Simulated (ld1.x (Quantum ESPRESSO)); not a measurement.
# Pseudopotential generation for Cm: PAW, PBE, part 2 of 2

Aim: build the potential from the settings below, then test how well it stands in for the atom: other configurations, scattering, ghost states and the plane-wave cutoff that it needs.

ld1.x (Quantum ESPRESSO) 7.5; PBE, scalar-relativistic. The steps go on from the part before.

### Step 3. Transferability test

Contents of Cm.test.in:

```
 &input
   title='Cm', zed=96., rel=1, dft='PBE', iswitch=2,
   config='[Rn] 5f7 6d1 7s2 7p0'
 /
 &test
   file_pseudo='Cm.UPF', nconf=8,
   configts(1)='5f7 6s2 6p6 6d1 7s2 7p0',
   configts(2)='5f7 6s2 6p6 6d1 7s1 7p0',
   configts(3)='5f7 6s2 6p6 6d1 7s0 7p0',
   configts(4)='5f7 6s2 6p6 6d0 7s0 7p0',
   configts(5)='5f7 6s2 6p6 6d1 7s0 7p1',
   configts(6)='5f8 6s2 6p6 6d0 7s1 7p0',
   configts(7)='5f7 6s2 6p6 6d2 7s0 7p0',
   configts(8)='5f6 6s2 6p6 6d1 7s2 7p0'
 /
```

Run with:

```
$ ld1.x < Cm.test.in > Cm.test.out
```

Cm.test.out, the pseudopotential blocks, each with the warnings that came before it:

```text
     ---------------------- Testing the pseudopotential ----------------------

     Cm
     scalar relativistic calculation

     atomic number is 96.00   valence charge is 18.00
     dft =SLA  PW   PBX  PBC   lsd =0 sic =0 latt =0  beta=0.20 tr2=1.0E-14
     mesh =1295 r(mesh) = 100.54967 xmin = -7.00 dx = 0.01250

     n l     nl             e AE (Ry)        e PS (Ry)    De AE-PS (Ry)
     4 3     5F   1( 7.00)       -0.49976       -0.49977        0.00001
     1 0     6S   1( 2.00)       -4.11977       -4.11973       -0.00003
     2 1     6P   1( 6.00)       -1.90726       -1.90726       -0.00001
     3 2     6D   1( 1.00)       -0.14747       -0.14747        0.00000
     2 0     7S   1( 2.00)       -0.33269       -0.33267       -0.00001
     3 1     7P   1( 0.00)       -0.08176       -0.08176       -0.00001

     eps = 6.2E-16  iter = 12

     Etot =  -62451.317564 Ry,  -31225.658782 Ha, -849693.461907 eV
     Etotps = -1181.139251 Ry,    -590.569626 Ha,  -16070.218187 eV

     Ekin =     391.778735 Ry,     195.889368 Ha,    5330.421246 eV
     Encl =    -726.546715 Ry,    -363.273357 Ha,   -9885.171643 eV
     Ehrt =     173.631403 Ry,      86.815701 Ha,    2362.375581 eV
     Ecxc =   -1020.002674 Ry,    -510.001337 Ha,  -13877.843371 eV
     (Ecc =    -102.126341 Ry,     -51.063170 Ha,   -1389.499653 eV)

     ---------------------- End of pseudopotential test ----------------------

     ---------------------- Testing the pseudopotential ----------------------

     Cm
     [...]
     n l     nl             e AE (Ry)        e PS (Ry)    De AE-PS (Ry)
     4 3     5F   1( 7.00)       -0.97118       -0.95132       -0.01986  !
     1 0     6S   1( 2.00)       -4.59271       -4.59115       -0.00156
     2 1     6P   1( 6.00)       -2.37968       -2.37192       -0.00775  !
     3 2     6D   1( 1.00)       -0.57550       -0.57140       -0.00409
     2 0     7S   1( 1.00)       -0.72665       -0.73168        0.00503  !
     3 1     7P   1( 0.00)       -0.40269       -0.40695        0.00426

     eps = 2.2E-15  iter = 21

     Etot =  -62450.792676 Ry,  -31225.396338 Ha, -849686.320443 eV
     Etotps = -1180.612046 Ry,    -590.306023 Ha,  -16063.045198 eV
     dEtot_ae =       0.524888 Ry
     dEtot_ps =       0.527205 Ry,   Delta E=      -0.002317 Ry

     [...]
     ---------------------- End of pseudopotential test ----------------------

     Warning: n=1, l=0 expected 0 nodes, found 1
     Warning: n=2, l=1 expected 0 nodes, found 1
     Warning: n=4, l=3 expected 0 nodes, found 1
     ---------------------- Testing the pseudopotential ----------------------

     Cm
     [...]
     n l     nl             e AE (Ry)        e PS (Ry)    De AE-PS (Ry)
     4 3     5F   1( 7.00)       -1.51824       -1.61817        0.09993  !
     1 0     6S   1( 2.00)       -5.14254       -5.17224        0.02970  !
     2 1     6P   1( 6.00)       -2.92535       -2.96720        0.04185  !
     3 2     6D   1( 1.00)       -1.06752       -1.08856        0.02104  !
     2 0     7S   1( 0.00)       -1.16813       -1.19230        0.02417  !
     3 1     7P   1( 0.00)       -0.77348       -0.74074       -0.03274  !

     eps = 7.9E-15  iter = 55

     Etot =  -62449.849555 Ry,  -31224.924777 Ha, -849673.488621 eV
     Etotps = -1179.769008 Ry,    -589.884504 Ha,  -16051.575082 eV
     dEtot_ae =       1.468009 Ry
     dEtot_ps =       1.370243 Ry,   Delta E=       0.097766 Ry

     [...]
     ---------------------- End of pseudopotential test ----------------------
```

5 tests gave no usable energy difference (5f7 6s2 6p6 6d0 7s0 7p0; 5f7 6s2 6p6 6d1 7s0 7p1; 5f8 6s2 6p6 6d0 7s1 7p0; 5f7 6s2 6p6 6d2 7s0 7p0; others); the test run stopped with "negative rho".

Excitation and ionisation energies from 5f7 6s2 6p6 6d1 7s2 7p0, with the error of the potential. A star marks tests that logged a warning.

```tsv
valence configuration	charge	ΔE all-electron (eV)	error AE − PS (meV)
5f7 6s2 6p6 6d1 7s1 7p0	+1	7.141	-32
5f7 6s2 6p6 6d1 7s0 7p0 *	+2	19.973	+1330
```

### Step 4. Logarithmic derivatives

Taken from the files of the generation run. The phase is arctan(r·u′/u) with u = r·R, unwrapped, with energies in Ry. A pole is an energy at which the radial function vanishes at the test radius. The pseudo phase is shifted by a multiple of π to meet the all-electron one at the reference energy. Levels narrower than the energy grid can be missing from the poles. The last column is the largest difference on the grid between −1 and +1 Ry.

```tsv
channel	radius (bohr)	reference (Ry)	poles AE	poles PS	window around the reference with phases within 0.05 rad (Ry)	largest difference near zero (rad)
s	3.33	-0.33	-4.11, 1.24	-4.11, 1.22	below 2.8	0.002
p	3.33	-0.08	-1.83, 2.72	-1.83, 2.47	below 3.0	0.015
d	3.33	-0.15	0.45, 4.97	0.45, 4.76	below 2.0	0.000
f	3.33	-0.50	-0.47, 2.98	-0.47, 2.99	below 4.7	0.001
```

Phases (rad) along the scan:

```
E (Ry)    p AE    p PS    d AE    d PS
 -6.00   1.442   1.442   1.447   1.447
 -5.48   1.435   1.435   1.441   1.441
 -4.96   1.427   1.427   1.434   1.434
 -4.44   1.417   1.417   1.425   1.426
 -3.92   1.404   1.404   1.415   1.416
 -3.40   1.387   1.387   1.403   1.404
 -2.88   1.360   1.360   1.387   1.388
 -2.36   1.295   1.294   1.365   1.366
 -1.84  -1.555  -1.555   1.332   1.333
 -1.32  -1.781  -1.782   1.274   1.275
 -0.80  -1.867  -1.867   1.131   1.132
 -0.28  -2.008  -2.008   0.083   0.083
  0.24  -2.424  -2.424  -1.461  -1.461
  0.76  -3.787  -3.802  -1.668  -1.667
  1.28  -4.407  -4.421  -1.801  -1.799
  1.80  -4.584  -4.599  -2.030  -2.012
  2.32  -4.668  -4.691  -2.973  -2.792
  2.84  -4.724  -4.765  -4.229  -4.134
  3.36  -4.771  -4.863  -4.505  -4.469
  3.88  -4.820  -5.196  -4.609  -4.592
  4.40  -4.886  -7.391  -4.667  -4.666
  4.92  -5.011  -7.714  -4.709  -4.736
```

### Step 5. Cutoff and ghost test in a Bessel basis

This step uses the generator's waves and projectors in a separate script. Basis: spherical Bessel functions vanishing at 20 bohr, q² up to the cutoff; potential fixed at the reference.

All-electron valence levels (Ry): 6s -4.1198, 7s -0.3327, 6p -1.9073, 7p -0.0818, 6d -0.1475, 5f -0.4998. The lowest levels of each channel (Ry) by cutoff; the last column sums, over occupied levels, occupation times the distance from the level at 400 Ry. A positive value at high cutoff is not a bound level.

```
cutoff (Ry)     s #1     s #2     p #1     p #2     d #1     f #1  Σ f·Δε (mRy)
          8  -4.1090  -0.3009  -1.8928  -0.0681  -0.1452   0.0956        4344.1
         18  -4.1196  -0.3328  -1.9071  -0.0815  -0.1478   0.0953        4168.5
         35  -4.1198  -0.3332  -1.9073  -0.0819  -0.1478  -0.3640         951.2
         60  -4.1198  -0.3332  -1.9073  -0.0819  -0.1478  -0.4981          11.9
         80  -4.1198  -0.3332  -1.9073  -0.0819  -0.1478  -0.4991           5.0
        100  -4.1198  -0.3332  -1.9073  -0.0819  -0.1478  -0.4997           1.2
        120  -4.1198  -0.3332  -1.9073  -0.0819  -0.1478  -0.4997           0.8
        160  -4.1198  -0.3332  -1.9073  -0.0819  -0.1478  -0.4998           0.2
        400  -4.1198  -0.3332  -1.9073  -0.0819  -0.1478  -0.4998           0.0
```

The sum stays within 10 mRy from 80 Ry and within 1 mRy from 120 Ry. The sum leaves out empty levels, which can need more. Ghost test: no level below the all-electron spectrum of its channel (s, p, d, f tested).

### Step 6. Outcome

The summary covers parts 1 to 2.

```
                                                quantity                                                                                   value
               cutoffs for 10 and 1 mRy, occupied levels                                                                        80 Ry and 120 Ry
                                            bound ghosts                                                                              none found
                            largest test error (AE − PS)  +1330 meV, for 5f7 6s2 6p6 6d1 7s0 7p0 (this test logged a warning) (5 tests unsolved)
largest phase difference near zero energy, channels read                                                                               0.015 rad
         lowest eigenvalue of the overlap (Bessel basis)                                                                               0.113 (p)
```

**Reading.** The worst unpolarised test, 5f7 6s2 6p6 6d1 7s0 7p0, is off by 1330 meV on 20.0 eV; by total energies transferability rates as poor. The test run broke off, so later configurations gave nothing; the verdict rests on few tests. It counts as hard, with 80 Ry needed at the looser tolerance. The slowest occupied level is 5f: taken alone it needs 80 Ry to come within 1 mRy, against 18 Ry for 7s. No bound ghost shows below the valence levels. Near zero energy the phases of the channels with partial waves agree within 0.015 rad.

Time and hardware: the calculation behind this took 2.3 s (wall time) on one thread of Arm Neoverse V2. The machine was shared with other jobs.
